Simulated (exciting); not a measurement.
# SiTe (Pm-3m) in exciting: single point with PBE

Aim: the single point of SiTe with PBE.

All numbers are computed with exciting sodium; they aren't measurements. Logs are shortened: lines on timing, memory, paths and dates and some standing lists are left out, and cuts for length are marked.

### 1 Starting point

Symmetry: Pm-3m, No. 221, cubic system. Conventional cell: a = 3.768 Å, b = 3.768 Å, c = 3.768 Å, α = 90.00°, β = 90.00°, γ = 90.00°. Si (site symmetry m-3m) is surrounded by 8 Te at 3.26 Å. Around Te (site symmetry m-3m) lie 8 Si at 3.26 Å.

The cell was built by a generator and needn't be a form met in nature.

### 2 Single point, PBE

Input file input.xml:

```xml
<input>
  <title>SiTe</title>
  <structure speciespath="./" tshift="false">
    <crystal scale="1">
      <basevect>7.120398464572 0.000000000000 0.000000000000</basevect>
      <basevect>0.000000000000 7.120398464572 0.000000000000</basevect>
      <basevect>0.000000000000 0.000000000000 7.120398464572</basevect>
    </crystal>
    <species speciesfile="Si.xml" rmt="2">
      <atom coord="0.000000000000 0.000000000000 0.000000000000"/>
    </species>
    <species speciesfile="Te.xml" rmt="2.3">
      <atom coord="0.500000000000 0.500000000000 0.500000000000"/>
    </species>
  </structure>
  <groundstate do="fromscratch" ngridk="5 5 5" rgkmax="6.8" gmaxvr="14" lmaxapw="10" lmaxmat="10" lmaxvr="8" xctype="GGA_PBE" stype="Gaussian" swidth="0.00099223" nempty="10" ValenceRelativity="iora*" epsengy="1e-05" epspot="1e-05" maxscl="60" tforce="true" outputlevel="normal"/>
</input>
```

Potentials or basis: all-electron LAPW+lo, shipped species files, valence relativity iora*.

On the command line:

```console
$ OMP_NUM_THREADS=1 exciting_smp
```

INFO.OUT:

```text
================================================================================
EXCITING SODIUM started
[... 10 lines left out ...]

 Lattice vectors (cartesian) :
      7.1203984646      0.0000000000      0.0000000000
      0.0000000000      7.1203984646      0.0000000000
      0.0000000000      0.0000000000      7.1203984646

 Reciprocal lattice vectors (cartesian) :
      0.8824204626      0.0000000000      0.0000000000
      0.0000000000      0.8824204626      0.0000000000
      0.0000000000      0.0000000000      0.8824204626

 Unit cell volume                           :     361.0047311587
 Brillouin zone volume                      :       0.6871106998

 Species :    1 (Si)
     parameters loaded from                 :    Si.xml
     name                                   :    silicon
     nuclear charge                         :     -14.00000000
     electronic charge                      :      14.00000000
     atomic mass                            :   51196.73454000
     muffin-tin radius                      :       2.00000000
     # of radial points in muffin-tin       :     300

     atomic positions (lattice) :
       1 :   0.00000000  0.00000000  0.00000000

 Species :    2 (Te)
     parameters loaded from                 :    Te.xml
     name                                   :    tellurium
     nuclear charge                         :     -52.00000000
     electronic charge                      :      52.00000000
     atomic mass                            :  232600.57070000
     muffin-tin radius                      :       2.30000000
     # of radial points in muffin-tin       :     400

     atomic positions (lattice) :
       1 :   0.50000000  0.50000000  0.50000000

 Total number of atoms per unit cell        :       2

 Spin treatment                             :    spin-unpolarised

 Number of Bravais lattice symmetries       :      48
 Number of crystal symmetries               :      48

 k-point grid                               :       5    5    5
 Total number of k-points                   :      10
 k-point set is reduced with crystal symmetries

 R^MT_min * |G+k|_max (rgkmax)              :       6.80000000
 Species with R^MT_min                      :       1 (Si)
 Maximum |G+k| for APW functions            :       3.40000000
 Maximum |G| for potential and density      :      14.00000000

 G-vector grid sizes                        :      32    32    32
 Total number of G-vectors                  :   16831

 Maximum angular momentum used for
     APW functions                          :      10
     computing H and O matrix elements      :      10
     potential and density                  :       8
     inner part of muffin-tin               :       2

 Total nuclear charge                       :     -66.00000000
 Total electronic charge                    :      66.00000000
 Total core charge                          :      46.00000000
 Total valence charge                       :      20.00000000

 Number of empty states                     :      10
 Total number of valence states             :      21

 Maximum Hamiltonian size                   :     269
 Maximum number of plane-waves              :     251
 Total number of local-orbitals             :      18

 Exchange-correlation type                  :      20
     Perdew-Burke-Ernzerhof, Phys. Rev. Lett. 77, 3865 (1996)
     Generalised gradient approximation (GGA)

 Smearing scheme                            :    Gaussian
 Smearing width                             :       0.00099223

 Using multisecant Broyden potential mixing
[... 16 lines left out ...]
+ SCF iteration number :    1                                                  +
++++++++++++++++++++++++++++++++++++++++++++++++++++++++++++++++++++++++++++++++
 Total energy                               :     -7086.16478266
 _______________________________________________________________
 Fermi energy                               :         0.22121241
 Kinetic energy                             :      7479.40116875
 Coulomb energy                             :    -14368.66681105
 Exchange energy                            :      -193.53399253
 Correlation energy                         :        -3.36514783

 DOS at Fermi energy (states/Ha/cell)       :        72.78178113

 Electron charges :
     core                                   :        46.00000000
     core leakage                           :         0.00567947
     valence                                :        20.00000000
     interstitial                           :         5.61480568
     charge in muffin-tin spheres :
                  atom     1    Si          :        11.45376857
                  atom     2    Te          :        48.93142576
     total charge in muffin-tins            :        60.38519432
     total charge                           :        66.00000000

++++++++++++++++++++++++++++++++++++++++++++++++++++++++++++++++++++++++++++++++
+ SCF iteration number :    2                                                  +
++++++++++++++++++++++++++++++++++++++++++++++++++++++++++++++++++++++++++++++++
 Total energy                               :     -7086.22267709
 _______________________________________________________________
 Fermi energy                               :         0.21919360
 Kinetic energy                             :      7479.26204580
 Coulomb energy                             :    -14368.58409112
 Exchange energy                            :      -193.53575512
 Correlation energy                         :        -3.36487664

 DOS at Fermi energy (states/Ha/cell)       :        72.78178113

 Electron charges :
     core                                   :        46.00000000
     core leakage                           :         0.00565831
     valence                                :        20.00000000
     interstitial                           :         5.61026957
     charge in muffin-tin spheres :
                  atom     1    Si          :        11.47062242
                  atom     2    Te          :        48.91910801
     total charge in muffin-tins            :        60.38973043
     total charge                           :        66.00000000

 RMS change in effective potential (target) :  0.562322E-01  ( 0.100000E-04)
 Absolute change in total energy   (target) :  0.578944E-01  ( 0.100000E-04)
 Charge distance                   (target) :  0.877388E-03  ( 0.100000E-04)
 Abs. change in max-nonIBS-force   (target) :   0.00000      ( 0.500000E-04)

++++++++++++++++++++++++++++++++++++++++++++++++++++++++++++++++++++++++++++++++
+ SCF iteration number :    3                                                  +
++++++++++++++++++++++++++++++++++++++++++++++++++++++++++++++++++++++++++++++++
 Total energy                               :     -7086.46855741
 _______________________________________________________________
 Fermi energy                               :         0.21740263
 Kinetic energy                             :      7478.99736892
 Coulomb energy                             :    -14368.56153798
 Exchange energy                            :      -193.53968425
 Correlation energy                         :        -3.36470409

 DOS at Fermi energy (states/Ha/cell)       :        72.78178113

 Electron charges :
     core                                   :        46.00000000
     core leakage                           :         0.00564517
     valence                                :        20.00000000
     interstitial                           :         5.60368952
     charge in muffin-tin spheres :
                  atom     1    Si          :        11.47794035
                  atom     2    Te          :        48.91837013
     total charge in muffin-tins            :        60.39631048
     total charge                           :        66.00000000
[... 280 lines left out ...]
 Electron charges :
     core                                   :        46.00000000
     core leakage                           :         0.00562818
     valence                                :        20.00000000
     interstitial                           :         5.58842494
     charge in muffin-tin spheres :
                  atom     1    Si          :        11.48676970
                  atom     2    Te          :        48.92480536
     total charge in muffin-tins            :        60.41157506
     total charge                           :        66.00000000

 RMS change in effective potential (target) :  0.190471E-08  ( 0.100000E-04)
 Absolute change in total energy   (target) :  0.642996E-06  ( 0.100000E-04)
 Charge distance                   (target) :  0.100443E-08  ( 0.100000E-04)
 Abs. change in max-nonIBS-force   (target) :   0.00000      ( 0.500000E-04)

++++++++++++++++++++++++++++++++++++++++++++++++++++++++++++++++++++++++++++++++
+ SCF iteration number :   14                                                  +
++++++++++++++++++++++++++++++++++++++++++++++++++++++++++++++++++++++++++++++++
 Total energy                               :     -7086.89019951
 _______________________________________________________________
 Fermi energy                               :         0.21302931
 Kinetic energy                             :      7478.38144584
 Coulomb energy                             :    -14368.36502361
 Exchange energy                            :      -193.54232575
 Correlation energy                         :        -3.36429599

 DOS at Fermi energy (states/Ha/cell)       :        72.78178113

 Electron charges :
     core                                   :        46.00000000
     core leakage                           :         0.00562818
     valence                                :        20.00000000
     interstitial                           :         5.58842494
     charge in muffin-tin spheres :
                  atom     1    Si          :        11.48676970
                  atom     2    Te          :        48.92480536
     total charge in muffin-tins            :        60.41157506
     total charge                           :        66.00000000

 RMS change in effective potential (target) :  0.696919E-09  ( 0.100000E-04)
 Absolute change in total energy   (target) :  0.196490E-06  ( 0.100000E-04)
 Charge distance                   (target) :  0.940801E-10  ( 0.100000E-04)
 Abs. change in max-nonIBS-force   (target) :   0.00000      ( 0.500000E-04)

++++++++++++++++++++++++++++++++++++++++++++++++++++++++++++++++++++++++++++++++
| Convergency criteria checked for the last 2 iterations                       +
| Convergence targets achieved. Performing final SCF iteration                 +
++++++++++++++++++++++++++++++++++++++++++++++++++++++++++++++++++++++++++++++++
 Total energy                               :     -7086.89019958
 _______________________________________________________________
 Fermi energy                               :         0.21302931
 Kinetic energy                             :      7478.38144579
 Coulomb energy                             :    -14368.36502363
 Exchange energy                            :      -193.54232575
 Correlation energy                         :        -3.36429599

 DOS at Fermi energy (states/Ha/cell)       :        72.78178113

 Electron charges :
     core                                   :        46.00000000
     core leakage                           :         0.00562818
     valence                                :        20.00000000
     interstitial                           :         5.58842494
     charge in muffin-tin spheres :
                  atom     1    Si          :        11.48676969
                  atom     2    Te          :        48.92480536
     total charge in muffin-tins            :        60.41157506
     total charge                           :        66.00000000

++++++++++++++++++++++++++++++++++++++++++++++++++++++++++++++++++++++++++++++++
+ Self-consistent loop stopped                                                 +
++++++++++++++++++++++++++++++++++++++++++++++++++++++++++++++++++++++++++++++++
 STATE.OUT is written

--------------------------------------------------------------------------------
- Writing atomic positions and forces                                          -
--------------------------------------------------------------------------------

 Atomic positions (lattice) :
 atom     1  Si  :     0.00000000    0.00000000    0.00000000
 atom     2  Te  :     0.50000000    0.50000000    0.50000000

 Total atomic forces including IBS (cartesian) :
 atom     1  Si  :     0.00000000    0.00000000    0.00000000
 atom     2  Te  :    -0.00000000   -0.00000000   -0.00000000

 Atomic force components including IBS (cartesian) :
 atom     1  Si  :     0.00000000    0.00000000    0.00000000   HF force
                 :     0.00000000    0.00000000    0.00000000   core correction
                 :     0.00000000   -0.00000000    0.00000000   IBS correction
 atom     2  Te  :    -0.00000000   -0.00000000    0.00000000   HF force
                 :    -0.00000000    0.00000000   -0.00000000   core correction
                 :    -0.00000000    0.00000000    0.00000000   IBS correction

********************************************************************************
* Groundstate module stopped                                                   *
********************************************************************************

--------------------------------------------------------------------------------
- CAUTION! Warnings have been written in file WARNING.OUT !                    -
--------------------------------------------------------------------------------
================================================================================
| EXCITING SODIUM stopped                                                      =
================================================================================
```

Run time: 22 s. Hardware: 1 thread of AMD EPYC 7R43 (Zen 3), shared host; peak memory 0.15 GiB.

Results:

```yaml
Free_energy: -192844.1075 eV
Band_gap_on_the_k_mesh: none (metal or under the smearing width)
All_electrons_inside_the_program's_atomic_spheres: Si 11.49; Te 48.92 (radii Si 2.0, Te 2.3 bohr)
```

Caveat: rgkmax is low for these elements, so energy differences scatter by about 1 meV per atom. The run has no spin-orbit coupling, so splittings on Te are missing.
